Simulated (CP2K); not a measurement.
**CsNa (NaCs), step by step**

Wanted: a series of 8 runs (MP2/ccGRB-D, UMP2/ccGRB-D) of CsNa. The setting varied is the vacuum round the molecule. 

The calculation is run with CP2K 2026.2.

6 further runs of the same task are left out: 6 set aside as unsound or not needed.

### 1 The structure to begin with

CsNa has 2 atoms, charge 0, and is taken as a singlet. As SMILES, `[Na][Cs]`. Geometry: a GFN2-xTB relaxation, a rough one for these elements and not checked as a minimum.

Bond lengths: Na1–Cs2 3.386 Å.

### 2 The energy at MP2/ccGRB-D (core potential) (run 1)

Contents of job.inp:

```
&GLOBAL
  PROJECT_NAME job
  RUN_TYPE ENERGY
  PRINT_LEVEL MEDIUM
&END GLOBAL
&FORCE_EVAL
  METHOD QUICKSTEP
  &DFT
    BASIS_SET_FILE_NAME BASIS_ccGRB_UZH
    POTENTIAL_FILE_NAME POTENTIAL_UZH
    # Quickstep
    &QS
      METHOD GPW
      EPS_DEFAULT 1.0E-10
    &END QS
    &MGRID
      CUTOFF 400
      REL_CUTOFF 50
      NGRIDS 4
    &END MGRID
    &POISSON
      PERIODIC NONE
      POISSON_SOLVER WAVELET
    &END POISSON
    # self-consistent field
    &SCF
      SCF_GUESS ATOMIC
      EPS_SCF 1.0E-06
      MAX_SCF 150
      ADDED_MOS 3
      &DIAGONALIZATION
        ALGORITHM STANDARD
      &END DIAGONALIZATION
      &MIXING
        METHOD DIRECT_P_MIXING
        ALPHA 0.4
      &END MIXING
    &END SCF
    # exchange and correlation
    &XC
      &XC_FUNCTIONAL NONE
      &END XC_FUNCTIONAL
      &HF
        FRACTION 1
        &SCREENING
          EPS_SCHWARZ 1.0E-09
        &END SCREENING
        &MEMORY
          MAX_MEMORY 1750
        &END MEMORY
      &END HF
      # correlation from orbitals
      &WF_CORRELATION
        &MP2
          METHOD DIRECT_CANONICAL
        &END MP2
        MEMORY 1500
      &END WF_CORRELATION
    &END XC
    &PRINT
      &MOMENTS
        PERIODIC F
        REFERENCE COM
        MAX_MOMENT 1
      &END MOMENTS
      &MO ON
        ENERGIES T
        OCCUPATION_NUMBERS T
        NDIGITS 6
        &EACH
          QS_SCF 0
        &END EACH
        ADD_LAST NUMERIC
      &END MO
      &HIRSHFELD OFF
      &END HIRSHFELD
    &END PRINT
  &END DFT
  # atoms, cell and kinds
  &SUBSYS
    &CELL
      ABC 9.4 9.4 9.4
      PERIODIC NONE
    &END CELL
    &COORD
      Na     0.000000     0.000000     0.000000
      Cs     0.000000     0.000000     3.386320
    &END COORD
    &TOPOLOGY
      &CENTER_COORDINATES
      &END CENTER_COORDINATES
    &END TOPOLOGY
    &KIND Na
      BASIS_SET ccGRB-D-q9
      POTENTIAL GTH-PBE0-q9
    &END KIND
    &KIND Cs
      BASIS_SET ccGRB-D-q9
      POTENTIAL GTH-PBE0-q9
    &END KIND
  &END SUBSYS
&END FORCE_EVAL
```

Launch:

```sh
OMP_NUM_THREADS=2 cp2k.psmp -i job.inp -o job.out
```

What it wrote:

```text
CP2K| version string:                                       CP2K version 2026.2
[...]
 GLOBAL| Method name                                                        CP2K
[...]
 GLOBAL| Run type                                                         ENERGY
[...]
 DFT| Spin restricted Kohn-Sham (RKS) calculation                            RKS
 DFT| Multiplicity                                                             1
[...]
 DFT| Charge                                                                   0
[...]
 QS| Method:                                                                 GPW
[...]
 QS| Density cutoff [a.u.]:                                                200.0
[...]
 QS| Relative density cutoff [a.u.]:                                        25.0
[...]
                             - Atoms:                                          2
[...]
                             - Spherical basis functions:                     28
[...]
 Number of electrons:                                                         18
[...]
 *** WARNING in pw/ps_wavelet_methods.F:234 :: Density non-zero on the ***
 *** edges of the unit cell: wrong results in WAVELET solver           ***
     1 P_Mix/Diag. 0.40E+00    1.4     0.67692678       -67.4660752882 -6.75E+01
[...]
    14 DIIS/Diag.  0.10E-06    0.6     0.00000020       -67.5226141174 -9.38E-13
  *** SCF run converged in    14 steps ***
[...]
  Overlap energy of the core charge distribution:               0.00000000000000
  Self energy of the core charge distribution:               -146.91071952343094
  Core Hamiltonian energy:                                     40.69528440958624
  Hartree energy:                                              48.46860542997803
  Exchange-correlation energy:                                  0.00000000000000
  Hartree-Fock Exchange energy:                                -9.77578443355420
  Total energy:                                               -67.52261411742087
[...]
                     Mulliken Population Analysis
 #  Atom  Element  Kind  Atomic population                           Net charge
       1     Na       1          9.267571                             -0.267571
       2     Cs       2          8.732429                              0.267571
 # Total charge                             18.000000                  0.000000
[...]
  Dipole moment [Debye]
    X= -0.3866176E-04 Y= -0.3866176E-04 Z=  0.4961916E+01  Total=      4.9619159
[...]
 ENERGY| Total FORCE_EVAL ( QS ) energy [hartree]            -67.577838978139255
[...]
```

Wall time 12 s (2 threads of Intel Xeon Platinum 8488C (Sapphire Rapids), shared host); peak memory 0.82 GiB.

### 3 The triplet: a single-point energy at UMP2/ccGRB-D (core potential) (run 2)

Contents of molecule.inp:

```
&GLOBAL
    PROJECT molecule
    RUN_TYPE ENERGY
    PRINT_LEVEL MEDIUM
&END GLOBAL

&FORCE_EVAL
    METHOD Quickstep
    &DFT
        BASIS_SET_FILE_NAME BASIS_ccGRB_UZH
        POTENTIAL_FILE_NAME POTENTIAL_UZH
        MULTIPLICITY 3
        UKS T
        &QS
            METHOD GPW
            EPS_DEFAULT 1.0E-10
        &END QS
        &MGRID
            CUTOFF 400
            REL_CUTOFF 50
            NGRIDS 4
        &END MGRID
        # no periodic images
        &POISSON
            PERIODIC NONE
            POISSON_SOLVER WAVELET
        &END POISSON
        # SCF settings
        &SCF
            SCF_GUESS ATOMIC
            EPS_SCF 1.0E-06
            MAX_SCF 50
            &OT
                MINIMIZER CG
                PRECONDITIONER FULL_ALL
            &END OT
            &OUTER_SCF
                EPS_SCF 1.0E-06
                MAX_SCF 10
            &END OUTER_SCF
        &END SCF
        &XC
            &XC_FUNCTIONAL NONE
            &END XC_FUNCTIONAL
            # exact exchange
            &HF
                FRACTION 1
                &SCREENING
                    EPS_SCHWARZ 1.0E-09
                &END SCREENING
                &MEMORY
                    MAX_MEMORY 1750
                &END MEMORY
            &END HF
            # correlation from orbitals
            &WF_CORRELATION
                &MP2
                    METHOD DIRECT_CANONICAL
                &END MP2
                MEMORY 1500
            &END WF_CORRELATION
        &END XC
        # extra output
        &PRINT
            &MOMENTS
                PERIODIC F
                REFERENCE COM
                MAX_MOMENT 1
            &END MOMENTS
            &MO_CUBES
                NLUMO 1
                NHOMO -1
                WRITE_CUBE F
            &END MO_CUBES
            &HIRSHFELD OFF
            &END HIRSHFELD
        &END PRINT
    &END DFT
    # atoms, cell and kinds
    &SUBSYS
        # vacuum box
        &CELL
            ABC 9.4 9.4 9.4
            PERIODIC NONE
        &END CELL
        &COORD
            Na     0.000000     0.000000     0.000000
            Cs     0.000000     0.000000     3.386320
        &END COORD
        &TOPOLOGY
            &CENTER_COORDINATES
            &END CENTER_COORDINATES
        &END TOPOLOGY
        &KIND Na
            BASIS_SET ccGRB-D-q9
            POTENTIAL GTH-PBE0-q9
        &END KIND
        &KIND Cs
            BASIS_SET ccGRB-D-q9
            POTENTIAL GTH-PBE0-q9
        &END KIND
    &END SUBSYS
&END FORCE_EVAL
```

Launch:

```sh
OMP_NUM_THREADS=2 cp2k.psmp -i molecule.inp > molecule.out 2>&1
```

What it wrote:

```text
CP2K| version string:                                       CP2K version 2026.2
[...]
 GLOBAL| Method name                                                        CP2K
[...]
 GLOBAL| Run type                                                         ENERGY
[...]
 DFT| Spin unrestricted (spin-polarized) Kohn-Sham calculation               UKS
 DFT| Multiplicity                                                             3
[...]
 DFT| Charge                                                                   0
[...]
 QS| Method:                                                                 GPW
[...]
 QS| Density cutoff [a.u.]:                                                200.0
[...]
 QS| Relative density cutoff [a.u.]:                                        25.0
[...]
                             - Atoms:                                          2
[...]
                             - Spherical basis functions:                     28
[...]
 Number of electrons:                                                         10
[...]
 *** WARNING in pw/ps_wavelet_methods.F:234 :: Density non-zero on the ***
 *** edges of the unit cell: wrong results in WAVELET solver           ***
     1 OT CG       0.15E+00    1.6     0.07099328       -66.5489662476 -6.65E+01
[...]
    20 OT CG       0.22E+00    0.9     0.00000093       -67.5055882007 -6.89E-11
  *** SCF run converged in    20 steps ***
[...]
  Overlap energy of the core charge distribution:               0.00000000000000
  Self energy of the core charge distribution:               -146.91071952343094
  Core Hamiltonian energy:                                     40.75083922567961
  Hartree energy:                                              48.45399172205876
  Exchange-correlation energy:                                  0.00000000000000
  Hartree-Fock Exchange energy:                                -9.79969962503872
  Total energy:                                               -67.50558820073128
[...]
                     Mulliken Population Analysis
 #  Atom  Element  Kind  Atomic population (alpha,beta) Net charge  Spin moment
       1     Na       1         4.993563     3.995460     0.010976     0.998103
       2     Cs       2         5.006437     4.004540    -0.010976     1.001897
 # Total charge and spin       10.000000     8.000000    -0.000000     2.000000
[...]
  Dipole moment [Debye]
    X= -0.7581044E-04 Y= -0.9068952E-04 Z=  0.6625008E+00  Total=      0.6625009
[...]
 HOMO - LUMO gap [eV] :   19.121877
[...]
 ENERGY| Total FORCE_EVAL ( QS ) energy [hartree]            -67.546659368127379
[...]
```

Run time: 38 s. Hardware: 2 threads of Intel Xeon Platinum 8488C (Sapphire Rapids), shared host; peak memory 0.86 GiB.

Run 3 isn't shown in full; the table further down has it.

[end of part 1 of 2]
